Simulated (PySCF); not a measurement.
# C6H4F2: the cost of one run

Programs: PySCF 2.14.0, with density-fitted response routines of our own. Each step states its level of theory. These are calculated values for one molecule in the gas phase, unless marked as measured. Atoms are numbered from 0 throughout.

### 1 The molecule as given

12 atoms, charge 0, multiplicity 1; geometry from: GFN2-xTB.

Bonds of the start (Å): F0–C1 1.34, C1–C2 1.38, C2–C3 1.38, C3–C4 1.38, C4–C5 1.38, C5–C6 1.38, C6–F7 1.34, C6–C1 1.39, C2–H8 1.08, C3–H9 1.08, C4–H10 1.08, C5–H11 1.08.

### 2 Relaxing the molecule at PBE0-D3(BJ)/def2-SVP

Job settings and geometry (Å):

```
{"job": {"xc": "PBE0", "basis": "def2-SVP", "d3": "d3bj", "grid": 1, "kind": "geom"}, "charge": 0, "multiplicity": 1}
F      1.068730    -1.823900    -0.011880
C      0.194390    -0.803220     0.000750
C     -1.163130    -1.067640     0.027950
C     -2.062070    -0.015120     0.038030
C     -1.607160     1.292480     0.018060
C     -0.249150     1.559290    -0.006360
C      0.650970     0.508920    -0.013680
F      1.970010     0.766040    -0.034580
H     -1.494920    -2.093500     0.041220
H     -3.120750    -0.220080     0.060430
H     -2.309940     2.110660     0.022600
H      0.127470     2.569540    -0.020310
```

**Question.** How long does this first job take on 4 threads of Intel Xeon Platinum 8259CL at 2.50GHz (Skylake/Cascade Lake), shared host?

About 33 s.
